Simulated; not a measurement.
# CsCaH3: a trial structure relaxed

Where does CsCaH3 go from the start given, RbGeCl3 type (P2_1/m, No. 11)?

Computed with an electronic-structure code (DFT PBE, scalar-relativistic, plane waves, PAW, unless a step's input says otherwise).

### 1 The starting structure

It takes space group P2_1/m (No. 11, monoclinic). The conventional cell has a = 5.102 Å, b = 6.106 Å, c = 7.027 Å, α = 90.00°, β = 106.34°, γ = 90.00°. Cs (site symmetry m) has 9 H at 2.98 to 3.28 Å as nearest neighbours. Around Ca (site symmetry m) lie 3 H at 2.03 to 2.04 Å. Around H (site symmetry m) lie 1 Ca at 2.04 Å. H (site symmetry 1) is surrounded by 1 Ca at 2.03 Å.

Coordinates:

```
Cs Ca H
1.0
     5.10222    0.00000    0.00000
     0.00000    6.10595    0.00000
    -1.97695    0.00000    6.74317
Cs Ca H
2 2 6
Direct
  0.67430 0.75000 0.29430
  0.32570 0.25000 0.70570
  0.92620 0.75000 0.87950
  0.07380 0.25000 0.12050
  0.32390 0.75000 0.87440
  0.67610 0.25000 0.12560
  0.81220 0.99380 0.67670
  0.18780 0.49380 0.32330
  0.18780 0.00620 0.32330
  0.81220 0.50620 0.67670
```

### 2 Probe: one point at the start

The input, input.yaml:

```yaml
crystal:
  lattice:
    - [5.1022203771, 0.0, 0.0]
    - [0.0, 6.1059540491, 0.0]
    - [-1.9769488786, 0.0, 6.7431675701]
  atoms:
    - { symbol: Cs, position: [0.6743, 0.75, 0.2943] }
    - { symbol: Cs, position: [0.3257, 0.25, 0.7057] }
    - { symbol: Ca, position: [0.9262, 0.75, 0.8795] }
    - { symbol: Ca, position: [0.0738, 0.25, 0.1205] }
    - { symbol: H, position: [0.3239, 0.75, 0.8744] }
    - { symbol: H, position: [0.6761, 0.25, 0.1256] }
    - { symbol: H, position: [0.8122, 0.9938, 0.6767] }
    - { symbol: H, position: [0.1878, 0.4938, 0.3233] }
    - { symbol: H, position: [0.1878, 0.0062, 0.3233] }
    - { symbol: H, position: [0.8122, 0.5062, 0.6767] }
basis:
  ecutwfc: 420
kpoints:
  mp_grid: { grid: [4, 4, 4] }
hamiltonian:
  xc: pbe
scf:
  occupations: { method: gaussian, width: 0.1 }
  lower_state_search: "off"
output:
  forces: true
  stress: true
  eigenvalues: true
```

Run with:

```bash
$ dft run input.yaml --threads 1 --pin off --max-ram 2560MiB --backend cpu --events-out ev --progress --plain --runs-dir out
```

Output, shortened:

```text
[...]
SCF converged after 7 iterations
Free energy (F): -15070.611176 eV
[...]
E sigma→0 (E₀):  -15070.611176 eV
Fermi energy:    4.143101 eV
[...]
--- Forces (eV/Å), atoms counted from 1 ---
  atom   1  Cs    -0.15802096    -0.00000000     0.68793621
  atom   2  Cs     0.15802096     0.00000000    -0.68793621
  atom   3  Ca    -0.71726991     0.00000000    -0.03674916
  atom   4  Ca     0.71726991    -0.00000000     0.03674916
  atom   5  H      0.69767610    -0.00000000     0.23257403
  atom   6  H     -0.69767610     0.00000000    -0.23257403
  atom   7  H     -0.01680550     0.45025829     0.34176762
  atom   8  H      0.01680550     0.45025829    -0.34176762
[...]
--- Stress (GPa, compression-positive) ---
        2.389552       0.000000      -0.409704
        0.000000       5.310691      -0.000000
       -0.409704      -0.000000       1.174915
  P = ⅓ Tr σ = 2.9584 GPa (29.584 kbar)
--- Band table (eV; the first three rows and the last of 30) ---
[...]
```

Run time: 11 s. Hardware: 1 thread of Arm Neoverse V1, shared host; peak memory 0.49 GiB.

Read-out: pressure 3.0 GPa, largest force 0.74 eV/Å, gap on this mesh 2.44 eV. Stress or forces are large, so a loose relaxation on a coarse mesh comes first.

### 3 A loose first relaxation

Edit input.yaml of step 2 so:

```diff
@@ -29 +29,6 @@
   eigenvalues: true
+relax:
+  adjacent_minimum: "off"
+  f_tol: 0.04
+  max_steps: 70
+  cell: { stress_tol: 0.4 }
```

Run with:

```bash
$ dft run input.yaml --threads 1 --pin off --max-ram 2560MiB --backend cpu --events-out ev --progress --plain --runs-dir out
```

Output:

```text
Warning: RAYON_NUM_THREADS=1 ignored (pool sized by the plan → 1); use --threads N
Engine: dft, aarch64-unknown-linux-gnu
Pseudopotentials: kind: paw
Pseudopotential: Cs, paw, valence charge 9, recommended cutoff 420 eV (normal), Cs.paw
Pseudopotential: Ca, paw, valence charge 10, recommended cutoff 420 eV (normal), Ca.paw
Pseudopotential: H, paw, valence charge 1, recommended cutoff 420 eV (normal), H.paw
Functional definition: PBE
  parameter kappa = 0.804
  parameter beta = 0.06672455060314922
  exchange = pbe_x(kappa = kappa, mu = beta*pi^2/3)
  correlation = pbe_c(beta = beta)
Crystal: 10 atoms, lattice volume = 210.076 Å³
Basis set: ecut = 420 eV, 4119 PW (Γ), exchange–correlation on 72×90×96 points (8 copies of the dense FFT grid, shifted against one another)
Bands: 32, of which v1, the nominal top of the filled ones, is band 22 counted from 1 (21 counted from 0)
Symmetry: 4 space group operations
Space group: P21/m (ITA 11), of the structure as read, at distance tolerance 5.9e-5 Å
k-points: 30 of 64
Non-local potential: Cs, projectors of the file, l = 0: 3, l = 1: 2, l = 2: 2, l = 3: 2
Non-local potential: Ca, projectors of the file, l = 0: 3, l = 1: 2, l = 2: 2
Non-local potential: H, projectors of the file, l = 0: 2, l = 1: 1
PAW form: soft (Blöchl's): semilocal exchange-correlation on the pseudo side does not see the compensation charge
PAW one-centre angular grid: Cs, 194 points (default); XC on 64 Gauss nodes
PAW one-centre angular grid: Ca, 110 points (default); XC on 64 Gauss nodes
PAW one-centre angular grid: H, 110 points (default); XC on 64 Gauss nodes
Initial density: superposition of atomic densities (neutral atoms: chi_scale 0, normalization atom), corrected by the library's trained network
Initial wavefunctions: pseudopotential atomic-orbital guess
Functional: x = pbe(κ = 0.804, μ = 0.2195149727645171), c = pbe(β = 0.06672455060314922)
SCF iter   1: F=—  HF=-15070.607652 eV  |F-HF|=—  |Δ(HF+E_count)|=         —  Δρ=1.60e-3  dr2=7.91e-3  ethr=1.77e-3  ⟨swp⟩=10.1  Hψ=5486  notcnv=0
preconditioner: auto → Resta (q_TF=auto, 2.103 Å⁻¹)  ε∞=3.4  [insulator: Δε(μ)=2.409 eV  Ē_g=8.126 eV  σ=0.100 eV  W_gap=1.00  n_scr=32 (ndim 8)  ℏωp=12.6 eV  f_vac=0.027  D(μ)=0.00/eV (n_scr^D=0)  ε∞_Penn≈3.4]
SCF iter   2: F=—  HF=-15070.609797 eV  |F-HF|=—  |Δ(HF+E_count)|=   2.15e-3  Δρ=8.69e-4  dr2=2.43e-3  ethr=1.80e-5  ⟨swp⟩=2.1  Hψ=1758  notcnv=0
SCF iter   3: F=—  HF=-15070.610933 eV  |F-HF|=—  |Δ(HF+E_count)|=   1.14e-3  Δρ=3.46e-4  dr2=3.98e-4  ethr=5.53e-6  ⟨swp⟩=2.0  Hψ=1260  notcnv=0
SCF iter   4: F=—  HF=-15070.611076 eV  |F-HF|=—  |Δ(HF+E_count)|=   1.43e-4  Δρ=1.41e-4  dr2=7.72e-5  ethr=9.04e-7  ⟨swp⟩=2.0  Hψ=1129  notcnv=0
SCF iter   5: F=—  HF=-15070.611173 eV  |F-HF|=—  |Δ(HF+E_count)|=   9.71e-5  Δρ=3.02e-5  dr2=2.16e-6  ethr=1.75e-7  ⟨swp⟩=2.3  Hψ=1294  notcnv=0
SCF iter   6: F=—  HF=-15070.611175 eV  |F-HF|=—  |Δ(HF+E_count)|=   2.38e-6  Δρ=1.03e-5  dr2=2.69e-7  ethr=4.91e-9  ⟨swp⟩=2.0  Hψ=1424  notcnv=0
SCF iter   7: F=-15070.611176 eV  HF=-15070.611176 eV  |F-HF|=4.56e-8  |Δ(HF+E_count)|=   5.28e-7  Δρ=2.67e-6  dr2=2.90e-8  ethr=2.27e-10  ⟨swp⟩=9.4  Hψ=4740  notcnv=0
SCF 1 converged in 7 iterations: F = -15070.611176 eV  dr2 = 2.90e-8
relax step   1: F+E_penalty+E_count = -15070.61117601 eV  Δ(F+E_penalty+E_count) = +0.000e0 eV  max|allowed force component| = 7.173e-1 eV/Å  Δτ_max = 0.0000 Å  P = +2.958 GPa  Ω = 210.076 Å³  (7 SCF iters, dr2 threshold 1.00e-7 eV, accepted)
Crystal: 10 atoms, lattice volume = 222.567 Å³
Basis set: ecut = 420 eV, 4359 PW (Γ), exchange–correlation on 72×90×96 points (8 copies of the dense FFT grid, shifted against one another)
Initial density: handed on by an earlier stage of this run
Initial wavefunctions: those handed on with the density
iter 1 solved again at ethr=7.19e-4 eV; its pass at ethr=3.10e-3 eV (dr2=3.16e-1 eV) is discarded
SCF iter   1: F=—  HF=-15071.606125 eV  |F-HF|=—  |Δ(HF+E_count)|=         —  Δρ=1.13e-2  dr2=3.17e-1  ethr=7.19e-4  ⟨swp⟩=1.0  Hψ=5831  notcnv=0
preconditioner: auto → Resta (q_TF=auto, 2.082 Å⁻¹)  ε∞=3.2  [insulator: Δε(μ)=2.732 eV  Ē_g=8.264 eV  σ=0.100 eV  W_gap=1.00  n_scr=32 (ndim 8)  ℏωp=12.2 eV  f_vac=0.034  D(μ)=0.00/eV (n_scr^D=0)  ε∞_Penn≈3.2]
SCF iter   2: F=—  HF=-15071.547258 eV  |F-HF|=—  |Δ(HF+E_count)|=   5.89e-2  Δρ=5.75e-3  dr2=8.48e-2  ethr=7.19e-4  ⟨swp⟩=2.0  Hψ=1242  notcnv=0
SCF iter   3: F=—  HF=-15071.532469 eV  |F-HF|=—  |Δ(HF+E_count)|=   1.48e-2  Δρ=5.26e-4  dr2=6.35e-4  ethr=1.93e-4  ⟨swp⟩=2.0  Hψ=1349  notcnv=0
SCF iter   4: F=—  HF=-15071.533129 eV  |F-HF|=—  |Δ(HF+E_count)|=   6.60e-4  Δρ=1.68e-4  dr2=6.33e-5  ethr=1.44e-6  ⟨swp⟩=2.1  Hψ=1706  notcnv=0
SCF iter   5: F=—  HF=-15071.533195 eV  |F-HF|=—  |Δ(HF+E_count)|=   6.62e-5  Δρ=2.92e-5  dr2=3.40e-6  ethr=1.44e-7  ⟨swp⟩=2.0  Hψ=1256  notcnv=0
SCF iter   6: F=-15071.533199 eV  HF=-15071.533199 eV  |F-HF|=1.29e-7  |Δ(HF+E_count)|=   3.36e-6  Δρ=1.02e-5  dr2=2.22e-7  ethr=2.27e-9  ⟨swp⟩=9.1  Hψ=4699  notcnv=0
SCF 2 converged in 6 iterations: F = -15071.533199 eV  dr2 = 2.22e-7
relax step   2: F+E_penalty+E_count = -15071.53319892 eV  Δ(F+E_penalty+E_count) = -9.220e-1 eV  max|allowed force component| = 3.967e-1 eV/Å  Δτ_max = 0.1949 Å  P = +0.858 GPa  Ω = 222.567 Å³  energy of the carried Pulay correction = -4.185e-3 eV  (6 SCF iters, dr2 threshold 1.00e-6 eV, accepted)
Crystal: 10 atoms, lattice volume = 227.079 Å³
Basis set: ecut = 420 eV, 4429 PW (Γ), exchange–correlation on 72×90×96 points (8 copies of the dense FFT grid, shifted against one another)
iter 1 solved again at ethr=1.14e-3 eV; its pass at ethr=3.10e-3 eV (dr2=5.00e-1 eV) is discarded
SCF iter   1: F=—  HF=-15072.365807 eV  |F-HF|=—  |Δ(HF+E_count)|=         —  Δρ=1.24e-2  dr2=5.04e-1  ethr=1.14e-3  ⟨swp⟩=1.0  Hψ=5781  notcnv=0
preconditioner: auto → Resta (q_TF=auto, 2.075 Å⁻¹)  ε∞=3.1  [insulator: Δε(μ)=2.917 eV  Ē_g=8.287 eV  σ=0.100 eV  W_gap=1.00  n_scr=32 (ndim 8)  ℏωp=12.1 eV  f_vac=0.040  D(μ)=0.00/eV (n_scr^D=0)  ε∞_Penn≈3.1]
SCF iter   2: F=—  HF=-15072.263447 eV  |F-HF|=—  |Δ(HF+E_count)|=   1.02e-1  Δρ=6.24e-3  dr2=1.16e-1  ethr=1.14e-3  ⟨swp⟩=2.0  Hψ=1243  notcnv=0
SCF iter   3: F=—  HF=-15072.238547 eV  |F-HF|=—  |Δ(HF+E_count)|=   2.49e-2  Δρ=5.82e-4  dr2=9.44e-4  ethr=2.63e-4  ⟨swp⟩=2.0  Hψ=1451  notcnv=0  defer=1
SCF iter   4: F=—  HF=-15072.239154 eV  |F-HF|=—  |Δ(HF+E_count)|=   6.08e-4  Δρ=1.77e-4  dr2=8.12e-5  ethr=2.15e-6  ⟨swp⟩=2.3  Hψ=1449  notcnv=0  defer=1
SCF iter   5: F=—  HF=-15072.239236 eV  |F-HF|=—  |Δ(HF+E_count)|=   8.14e-5  Δρ=3.64e-5  dr2=4.11e-6  ethr=1.85e-7  ⟨swp⟩=2.0  Hψ=1335  notcnv=0  defer=1
SCF iter   6: F=-15072.239239 eV  HF=-15072.239238 eV  |F-HF|=2.56e-7  |Δ(HF+E_count)|=   2.74e-6  Δρ=1.14e-5  dr2=3.18e-7  ethr=2.27e-9  ⟨swp⟩=7.9  Hψ=4683  notcnv=0
SCF 3 converged in 6 iterations: F = -15072.239239 eV  dr2 = 3.18e-7
relax step   3: F+E_penalty+E_count = -15072.23923871 eV  Δ(F+E_penalty+E_count) = -7.060e-1 eV  max|allowed force component| = 4.919e-1 eV/Å  Δτ_max = 0.1976 Å  P = -0.042 GPa  Ω = 227.079 Å³  energy of the carried Pulay correction = -5.638e-3 eV  (6 SCF iters, dr2 threshold 1.00e-6 eV, accepted)
[... 11 lines left out ...]
relax step   4: F+E_penalty+E_count = -15072.92238955 eV  Δ(F+E_penalty+E_count) = -6.832e-1 eV  max|allowed force component| = 6.012e-1 eV/Å  Δτ_max = 0.1955 Å  P = -0.502 GPa  Ω = 227.465 Å³  energy of the carried Pulay correction = -5.761e-3 eV  (6 SCF iters, dr2 threshold 1.00e-6 eV, accepted)
[... 11 lines left out ...]
relax step   5: F+E_penalty+E_count = -15073.47492609 eV  Δ(F+E_penalty+E_count) = -5.525e-1 eV  max|allowed force component| = 2.099e-1 eV/Å  Δτ_max = 0.1951 Å  P = -0.390 GPa  Ω = 224.291 Å³  energy of the carried Pulay correction = -4.744e-3 eV  (6 SCF iters, dr2 threshold 1.00e-6 eV, accepted)
[... 11 lines left out ...]
relax step   6: F+E_penalty+E_count = -15073.38314453 eV  Δ(F+E_penalty+E_count) = +9.178e-2 eV  max|allowed force component| = 3.654e-1 eV/Å  Δτ_max = 0.1834 Å  P = -0.410 GPa  Ω = 228.900 Å³  energy of the carried Pulay correction = -6.216e-3 eV  (6 SCF iters, dr2 threshold 1.00e-6 eV, rejected (line search))
[... 13 lines left out ...]
relax step   7: F+E_penalty+E_count = -15073.57908359 eV  Δ(F+E_penalty+E_count) = -1.042e-1 eV  max|allowed force component| = 7.513e-2 eV/Å  Δτ_max = 0.0736 Å  P = -0.159 GPa  Ω = 221.544 Å³  energy of the carried Pulay correction = -3.851e-3 eV  (8 SCF iters, accepted)
[... 10 lines left out ...]
relax step   8: F+E_penalty+E_count = -15073.62784683 eV  Δ(F+E_penalty+E_count) = -4.876e-2 eV  max|allowed force component| = 2.645e-2 eV/Å  Δτ_max = 0.0876 Å  P = +0.020 GPa  Ω = 219.072 Å³  energy of the carried Pulay correction = -3.038e-3 eV  (5 SCF iters, dr2 threshold 1.00e-6 eV, accepted)
[... 12 lines left out ...]
relax step   9: F+E_penalty+E_count = -15073.63162701 eV  Δ(F+E_penalty+E_count) = -3.780e-3 eV  max|allowed force component| = 2.233e-2 eV/Å  Δτ_max = 0.0415 Å  P = -0.062 GPa  Ω = 219.232 Å³  energy of the carried Pulay correction = -3.091e-3 eV  (7 SCF iters, accepted)
Basis set: ecut = 420 eV, 4281 PW (Γ), exchange–correlation on 64×96×100 points (8 copies of the dense FFT grid, shifted against one another)
Initial wavefunctions: pseudopotential atomic-orbital guess (no wavefunctions were taken with the density)
iter 1 solved again at ethr=2.12e-7 eV; its pass at ethr=3.10e-3 eV (dr2=9.32e-5 eV) is discarded
SCF iter   1: F=—  HF=-15073.641128 eV  |F-HF|=—  |Δ(HF+E_count)|=         —  Δρ=4.62e-4  dr2=3.83e-5  ethr=2.12e-7  ⟨swp⟩=3.4  Hψ=8258  notcnv=0
preconditioner: auto → Resta (q_TF=auto, 2.088 Å⁻¹)  ε∞=2.8  [insulator: Δε(μ)=3.151 eV  Ē_g=9.049 eV  σ=0.100 eV  W_gap=1.00  n_scr=36 (ndim 8)  ℏωp=12.3 eV  f_vac=0.029  D(μ)=0.00/eV (n_scr^D=0)  ε∞_Penn≈2.8]
SCF iter   2: F=—  HF=-15073.644602 eV  |F-HF|=—  |Δ(HF+E_count)|=   3.47e-3  Δρ=2.38e-4  dr2=9.26e-6  ethr=8.70e-8  ⟨swp⟩=2.0  Hψ=1193  notcnv=0
SCF iter   3: F=—  HF=-15073.645800 eV  |F-HF|=—  |Δ(HF+E_count)|=   1.20e-3  Δρ=1.28e-5  dr2=3.96e-8  ethr=2.11e-8  ⟨swp⟩=2.0  Hψ=1352  notcnv=0
SCF iter   4: F=—  HF=-15073.645809 eV  |F-HF|=—  |Δ(HF+E_count)|=   9.28e-6  Δρ=1.27e-6  dr2=1.18e-9  ethr=1.45e-11  ⟨swp⟩=8.7  Hψ=4841  notcnv=0
SCF iter   5: F=-15073.645809 eV  HF=-15073.645809 eV  |F-HF|=5.64e-10  |Δ(HF+E_count)|=   4.49e-8  Δρ=2.16e-7  dr2=1.00e-10  ethr=2.68e-12  ⟨swp⟩=2.0  Hψ=2957  notcnv=0
SCF 10 converged in 5 iterations: F = -15073.645809 eV  dr2 = 1.00e-10
relax step  10: F+E_penalty+E_count = -15073.64580883 eV  Δ(F+E_penalty+E_count) = -1.418e-2 eV  max|allowed force component| = 2.165e-2 eV/Å  Δτ_max = 0.0000 Å  P = -0.016 GPa  Ω = 219.232 Å³  stress off target by 9.32e-2 GPa  SCF on the basis re-selected at this cell (its energy is not comparable with the rows above)  (5 SCF iters)
basis re-selected at this cell: Δ(F+E_penalty+E_count) = -1.418e-2 eV, ΔP = +0.046 GPa vs the last step (what re-selecting the basis moved, of the pressure what is left beyond the Pulay correction that the steps carried, after the strain that the cell walked since its last selection, with what the two solves' SCF thresholds leave and, on support functions, any second-order correction that the steps lacked; it is no measure of the basis error at this ecutwfc). The dense FFT grid was sized anew with the basis: this SCF ran on 32×48×50 points, the steps before it on 36×45×48, so part of this shift can come from that change (see relax.cell in the input reference). This SCF's stress stands 9.32e-2 GPa from its target on what of the cell is left free (relax.cell.stress_tol is 4.00e-1 GPa) and its largest allowed force component is 2.16e-2 eV/Å (relax.f_tol is 4.00e-2 eV/Å): within both
SCF converged after 5 iterations
Free energy (F): -15073.645809 eV
Harris-Foulkes:  -15073.645809 eV  (|F-HF|=5.64e-10)
Internal energy: -15073.645809 eV  (E = F + TS)
E sigma→0 (E₀):  -15073.645809 eV
Fermi energy:    4.200596 eV
--- Per-component energies (eV) ---
  E_band       = -471.026750
  E_kinetic    = 920.235586
  E_local      = -2444.879936  (includes V_loc(G=0)·N_el)
  E_nonlocal   = 195.298830
  E_hartree    = 849.073619
  E_xc         = -677.965204
  E_vxc        = -666.003690  (∫ρ·V_xc dr)
  E_paw        = -11852.764987  (= ΣΔE_a)
  E_vpaw       = -173.818050  (= ΣTr[D̂ρ^β])
  E_aug_tail   = -0.006871  (compensation charges beyond the density's cutoff)
  E_ewald      = -2062.636845
  E_smearing   = -0.000000  (= −TS)
  E_closure    = -0.000000  (closes the sum)
  Σ components = -15073.645809   (vs F -15073.645809, Δ=0.00e0)
--- Forces (eV/Å), atoms counted from 1 ---
  atom   1  Cs    -0.00709802    -0.00000000    -0.00698399
  atom   2  Cs     0.00709802     0.00000000     0.00698399
  atom   3  Ca     0.01748722     0.00000000     0.01566768
  atom   4  Ca    -0.01748722    -0.00000000    -0.01566768
  atom   5  H     -0.01315124    -0.00000000     0.00377121
  atom   6  H      0.01315124     0.00000000    -0.00377121
  atom   7  H      0.00384731    -0.02164584     0.01823508
  atom   8  H     -0.00384731    -0.02164584    -0.01823508
  atom   9  H     -0.00384731     0.02164584    -0.01823508
  atom  10  H      0.00384731     0.02164584     0.01823508
  max |Σ_I F_I| component: 3.47e-18 eV/Å
--- Stress (GPa, compression-positive) ---
       -0.034290      -0.000000      -0.040066
       -0.000000       0.052413       0.000000
       -0.040066       0.000000      -0.065968
  P = ⅓ Tr σ = -0.0159 GPa (-0.159 kbar)
--- Band table (eV; the first three rows and the last of 30) ---
  k-point 0: bands = ["-36.5007", "-36.4830", "-18.3091", "-18.2418", "-17.5967", "-17.5819", "-17.5724", "-17.4782", "-17.4581", "-17.3732", "-5.4710", "-5.2293", "-5.1965", "-5.0351", "-4.8709", "-4.8555", "-0.2486", "1.5571", "1.7366", "2.0189", "2.0558", "2.1567", "5.8169", "6.1704", "7.3651", "7.3666", "7.4014", "7.5703", "7.7993", "8.0386", "8.0810", "8.2595"]
  k-point 1: bands = ["-36.5007", "-36.4830", "-18.3134", "-18.2448", "-17.5916", "-17.5819", "-17.5683", "-17.4782", "-17.4581", "-17.3732", "-5.4709", "-5.2652", "-5.1981", "-5.0343", "-4.8725", "-4.8550", "-0.0364", "1.4412", "1.7748", "1.9758", "2.0256", "2.1160", "5.9726", "6.1752", "7.1342", "7.2351", "7.3880", "7.6075", "7.6096", "7.9095", "8.1562", "8.5415"]
  k-point 2: bands = ["-36.5007", "-36.4830", "-18.3176", "-18.2479", "-17.5865", "-17.5819", "-17.5643", "-17.4782", "-17.4581", "-17.3732", "-5.4708", "-5.2958", "-5.2043", "-5.0336", "-4.8742", "-4.8545", "0.2604", "1.1857", "1.8263", "1.9356", "2.0530", "2.0619", "6.1108", "6.4877", "6.5414", "7.1406", "7.2106", "7.3566", "7.7347", "8.1093", "8.3918", "8.8525"]
  k-point 29: bands = ["-36.4912", "-36.4912", "-18.2556", "-18.2556", "-17.5870", "-17.5870", "-17.4905", "-17.4905", "-17.4724", "-17.4724", "-5.5098", "-5.5098", "-5.1633", "-5.1633", "-4.9687", "-4.9687", "1.2444", "1.2444", "1.8758", "1.8758", "2.2559", "2.2559", "6.2295", "6.2295", "7.1228", "7.1228", "7.2696", "7.2696", "7.6197", "7.6197", "8.1191", "8.1191"]
--- Relaxed structure (9 steps of the walk, 8 accepted, 1 SCFs on fresh bases) ---
  F+E_penalty+E_count = -15073.64580883 eV   max|allowed force component| = 2.165e-2 eV/Å   (the final SCF, on the basis selected at the relaxed cell)
  cell:  # Å, volume = 219.2316 Å³
    - [4.582434544585801, 5.4799342000871644e-17, -0.24679429621527413]
    - [6.557973577151115e-17, 6.941696776733552, -3.344376318992517e-17]
    - [-2.101715201685636, -5.816694354408563e-17, 7.005128195370424]
  atoms:
    - { symbol: Cs, position: [0.7100412253405046, 0.7499999999999999, 0.3935027022203446] }
    - { symbol: Cs, position: [0.2899587746594956, 0.24999999999999997, 0.6064972977796553] }
    - { symbol: Ca, position: [0.9680267056438491, 0.7499999999999999, 0.9520421743952745] }
    - { symbol: Ca, position: [0.031973294356151066, 0.24999999999999997, 0.04795782560472542] }
    - { symbol: H, position: [0.4464889571134537, 0.7499999999999999, 0.9094407948249887] }
    - { symbol: H, position: [0.5535110428865464, 0.24999999999999997, 0.09055920517501131] }
    - { symbol: H, position: [0.8849441201457974, 1.035816278051408, 0.7858432360621296] }
    - { symbol: H, position: [0.11505587985420274, 0.5358162780514082, 0.21415676393787045] }
    - { symbol: H, position: [0.11505587985420274, -0.035816278051408065, 0.21415676393787045] }
    - { symbol: H, position: [0.8849441201457974, 0.4641837219485917, 0.7858432360621296] }
```

Run time: 2.1 min. Hardware: 1 thread of Arm Neoverse V1, shared host; peak memory 0.52 GiB.

Relaxation path:

```csv
step,energy from step 1 (eV/cell),largest force component (eV/Å),pressure (GPa),volume (Å³)
1,0.0000,0.7173,2.96,210.08
2,-0.9220,0.3967,0.86,222.57
3,-1.6281,0.4919,-0.04,227.08
4,-2.3112,0.6012,-0.50,227.47
5,-2.8638,0.2099,-0.39,224.29
6,-2.7720,0.3654,-0.41,228.90
7,-2.9679,0.0751,-0.16,221.54
8,-3.0167,0.0265,0.02,219.07
9,-3.0205,0.0223,-0.06,219.23
10,-3.0346,0.0216,-0.02,219.23
```

Step 1 is the start. Step 10 repeats the geometry before it on a plane-wave basis chosen anew for that cell, so its energy need not be comparable with the rows above. Step 6 was tried and not accepted.

|  | before | after | change |
| --- | --- | --- | --- |
| a (Å) | 5.102 | 4.589 | -10.1 % |
| b (Å) | 6.106 | 6.942 | +13.7 % |
| c (Å) | 7.027 | 7.314 | +4.1 % |
| β (°) | 106.34 | 109.78 | +3.2 % |
| volume (Å³/atom) | 21.01 | 21.92 | +4.4 % |
| shortest distance (Å) | 2.029 | 2.290 | +12.9 % |
| space group (0.01 Å) | P2_1/m | P2_1/m | same |

Forces and stress were held to the start's 4 operations: a distortion of lower symmetry was not tested.

[end of part 1 of 3]
